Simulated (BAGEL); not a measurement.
# BNH2BrF (SMILES NB(F)Br): HF/def2-SVP (density fitting with qzvpp-jkfit)

What is the vertical singlet–triplet gap of BNH2BrF at HF/def2-SVP (density fitting with qzvpp-jkfit)? 

The results are computed with BAGEL 1.2.2.

4 further runs of the same task are left out: 3 that didn't finish, 1 set aside as unsound or not needed.

### Step 1. The molecule

The species is BNH2BrF (6 atoms), meant as a singlet with charge 0. SMILES: `NB(F)Br`. Geometry: relaxed at PBE0-D4/def2-TZVP.

Bond lengths: N1–B2 1.386 Å, B2–F3 1.326 Å, B2–Br4 1.931 Å, N1–H5 1.003 Å, N1–H6 1.006 Å. Angles: N1–B2–F3 121.0°, N1–B2–Br4 120.9°, F3–B2–Br4 118.1°, B2–N1–H5 122.8°, B2–N1–H6 121.9°, H5–N1–H6 115.3°.

### Step 2. The energy at HF/def2-SVP (density fitting with qzvpp-jkfit)

Contents of hf.json:

```json
{ "bagel" : [

{
  "title" : "molecule",
  "basis" : "svp",
  "df_basis" : "qzvpp-jkfit",
  "angstrom" : "true",
  "geometry" : [
    { "atom" : "N", "xyz" : [       0.051400,       0.776500,       0.110600 ] },
    { "atom" : "B", "xyz" : [       0.041900,      -0.607000,       0.035200 ] },
    { "atom" : "F", "xyz" : [       0.559500,      -1.347200,       1.006100 ] },
    { "atom" : "Br", "xyz" : [      -0.726000,      -1.512100,      -1.487700 ] },
    { "atom" : "H", "xyz" : [      -0.332500,       1.362900,      -0.607500 ] },
    { "atom" : "H", "xyz" : [       0.447700,       1.262900,       0.897000 ] }
  ]
},

{
  "title" : "hf"
},

{
  "title" : "print",
  "file" : "orbitals.molden",
  "orbitals" : "true"
}

]}
```

Started as:

```
BAGEL_NUM_THREADS=1 BAGEL hf.json > hf.out
```

Output:

```text
* using 1 threads per process

  ===============================================================
  ===============================================================

  *** Geometry ***

  { "atom" : "N", "xyz" : [      0.097132,      1.467372,      0.209004 ] },
  { "atom" : "B", "xyz" : [      0.079180,     -1.147064,      0.066518 ] },
  { "atom" : "F", "xyz" : [      1.057302,     -2.545839,      1.901253 ] },
  { "atom" : "Br", "xyz" : [     -1.371941,     -2.857455,     -2.811346 ] },
  { "atom" : "H", "xyz" : [     -0.628334,      2.575508,     -1.148009 ] },
  { "atom" : "H", "xyz" : [      0.846030,      2.386535,      1.695084 ] },

  Number of auxiliary basis functions:      531

  Since a DF basis is specified, we compute 2- and 3-index integrals:
    o Being stored without compression. Storage requirement is 0.030 GB

  Number of basis functions:       84
  Number of electrons      :       58

    * METHOD: MOLECULE                             0.28

  *** RHF ***

  === Nuclear Repulsion ===
   221.8696990920

      * DIIS with orbital gradients will be used.

  === RHF iteration (svp) ===
      0      -2751.67186037          0.01819865           0.07
      1      -2751.80475109          0.01054477           0.08
      2      -2751.85306077          0.00118343           0.07
      3      -2751.85398981          0.00036953           0.07
      4      -2751.85405689          0.00008752           0.07
      5      -2751.85406186          0.00002180           0.07
      6      -2751.85406243          0.00001023           0.07
      7      -2751.85406254          0.00000222           0.07
      8      -2751.85406254          0.00000054           0.07
      9      -2751.85406254          0.00000017           0.07
     10      -2751.85406254          0.00000006           0.07
     11      -2751.85406254          0.00000002           0.07
     12      -2751.85406254          0.00000001           0.07
    * SCF iteration converged.

    * Permanent dipole moment:
           (   -0.059170,    -1.205028,    -0.164138) a.u.

    * METHOD: HF                                   1.11

    * METHOD: PRINT                                0.01

  ===============================================================
```

Run time: 1.6 s. Hardware: 1 thread of Intel Xeon 6975P-C (Granite Rapids), shared host; peak memory 0.14 GiB.

### Step 3. The triplet

Contents of input.json:

```json
{ "bagel": [

{
  "title": "molecule",
  "basis": "svp",
  "df_basis": "qzvpp-jkfit",
  "angstrom": "true",
  "geometry": [
    { "atom": "N", "xyz": [    0.051400,    0.776500,    0.110600 ] },
    { "atom": "B", "xyz": [    0.041900,   -0.607000,    0.035200 ] },
    { "atom": "F", "xyz": [    0.559500,   -1.347200,    1.006100 ] },
    { "atom": "Br", "xyz": [   -0.726000,   -1.512100,   -1.487700 ] },
    { "atom": "H", "xyz": [   -0.332500,    1.362900,   -0.607500 ] },
    { "atom": "H", "xyz": [    0.447700,    1.262900,    0.897000 ] }
  ]
},
{ "title": "uhf", "nopen": 2 },
{ "title": "print", "file": "orbitals.molden", "orbitals": "true" }

]}
```

Started as:

```
BAGEL_NUM_THREADS=1 BAGEL input.json > input.out
```

Output:

```text
* using 1 threads per process

  ===============================================================
  ===============================================================

  *** Geometry ***

  { "atom" : "N", "xyz" : [      0.097132,      1.467372,      0.209004 ] },
  { "atom" : "B", "xyz" : [      0.079180,     -1.147064,      0.066518 ] },
  { "atom" : "F", "xyz" : [      1.057302,     -2.545839,      1.901253 ] },
  { "atom" : "Br", "xyz" : [     -1.371941,     -2.857455,     -2.811346 ] },
  { "atom" : "H", "xyz" : [     -0.628334,      2.575508,     -1.148009 ] },
  { "atom" : "H", "xyz" : [      0.846030,      2.386535,      1.695084 ] },

  Number of auxiliary basis functions:      531

  Since a DF basis is specified, we compute 2- and 3-index integrals:
    o Being stored without compression. Storage requirement is 0.030 GB

  Number of basis functions:       84
  Number of electrons      :       58

    * METHOD: MOLECULE                             0.29

  *** Open-shell HF ***

  === Nuclear Repulsion ===
   221.8696990920

      * DIIS with orbital gradients will be used.

  === UHF iteration (svp) ===
      0      -2751.22891367          0.04079838           0.18
      1      -2751.41546952          0.02990953           0.18
      2      -2751.48379087          0.01738760           0.18
      3      -2751.52351903          0.00198255           0.18
      4      -2751.52838330          0.00127961           0.14
      5      -2751.53304714          0.00108356           0.14
      6      -2751.53821861          0.00049971           0.14
      7      -2751.53905332          0.00045261           0.14
      8      -2751.54025103          0.00030329           0.14
      9      -2751.54041307          0.00027773           0.14
     10      -2751.54061666          0.00006067           0.16
     11      -2751.54063333          0.00002996           0.21
     12      -2751.54063606          0.00002113           0.18
     13      -2751.54063719          0.00001462           0.17
     14      -2751.54063795          0.00000869           0.18
     15      -2751.54063815          0.00000514           0.18
     16      -2751.54063821          0.00000389           0.18
     17      -2751.54063829          0.00000274           0.17
     18      -2751.54063833          0.00000173           0.18
     19      -2751.54063834          0.00000158           0.17
     20      -2751.54063835          0.00000159           0.15
     21      -2751.54063835          0.00000159           0.18
     22      -2751.54063835          0.00000155           0.15
     23      -2751.54063835          0.00000154           0.14
     24      -2751.54063835          0.00000154           0.16
     25      -2751.54063835          0.00000159           0.18
     26      -2751.54063834          0.00000139           0.18
     27      -2751.54063832          0.00000108           0.17
     28      -2751.54063831          0.00000063           0.18
     29      -2751.54063831          0.00000043           0.17
     30      -2751.54063831          0.00000029           0.17
     31      -2751.54063831          0.00000022           0.16
     32      -2751.54063831          0.00000020           0.14
     33      -2751.54063831          0.00000017           0.14
     34      -2751.54063831          0.00000015           0.15
     35      -2751.54063831          0.00000014           0.15
     36      -2751.54063831          0.00000014           0.17
     37      -2751.54063831          0.00000013           0.15
     38      -2751.54063831          0.00000013           0.15
     39      -2751.54063831          0.00000013           0.18
     40      -2751.54063831          0.00000013           0.18
     41      -2751.54063831          0.00000012           0.18
     42      -2751.54063831          0.00000012           0.18
     43      -2751.54063831          0.00000011           0.17
     44      -2751.54063831          0.00000009           0.18
     45      -2751.54063831          0.00000007           0.17
     46      -2751.54063831          0.00000004           0.16
     47      -2751.54063831          0.00000004           0.14
     48      -2751.54063831          0.00000004           0.14
     49      -2751.54063831          0.00000004           0.14
     50      -2751.54063831          0.00000004           0.14
     51      -2751.54063831          0.00000004           0.14
     52      -2751.54063831          0.00000004           0.14
     53      -2751.54063831          0.00000003           0.14
     54      -2751.54063831          0.00000003           0.14
     55      -2751.54063831          0.00000003           0.14
     56      -2751.54063831          0.00000003           0.14
     57      -2751.54063831          0.00000003           0.14
     58      -2751.54063831          0.00000003           0.14
     59      -2751.54063831          0.00000003           0.14
     60      -2751.54063831          0.00000003           0.14
     61      -2751.54063831          0.00000003           0.14
     62      -2751.54063831          0.00000002           0.14
     63      -2751.54063831          0.00000002           0.18
     64      -2751.54063831          0.00000002           0.17
     65      -2751.54063831          0.00000002           0.17
     66      -2751.54063831          0.00000002           0.17
     67      -2751.54063831          0.00000002           0.16
     68      -2751.54063831          0.00000002           0.14
     69      -2751.54063831          0.00000002           0.14
     70      -2751.54063831          0.00000001           0.14
     71      -2751.54063831          0.00000001           0.15
     72      -2751.54063831          0.00000001           0.17
    * SCF iteration converged.

    * S^2 (UHF) is 2.0130

    * Permanent dipole moment:
           (    0.296449,    -0.636626,     0.546998) a.u.

    * METHOD: UHF                                 11.82

    * METHOD: PRINT                                0.01

  ===============================================================
```

Wall time 12 s (1 thread of Intel Xeon 6975P-C (Granite Rapids), shared host); peak memory 0.14 GiB.

### Step 4. Results

At HF/def2-SVP (density fitting with qzvpp-jkfit):

```
                                        quantity           value
                           singlet: total energy  -2751.85406 Eh
                          singlet: dipole moment          3.09 D
                            singlet: HOMO energy       -11.25 eV
                            singlet: LUMO energy         4.58 eV
                          singlet: HOMO–LUMO gap        15.83 eV
                           triplet: total energy  -2751.54064 Eh
                          triplet: dipole moment          2.26 D
                                   triplet: ⟨S²⟩           2.013
vertical energy of the triplet above the singlet        8.529 eV
```

In words: At this shape the triplet lies 8.53 eV (197 kcal/mol) above the singlet.
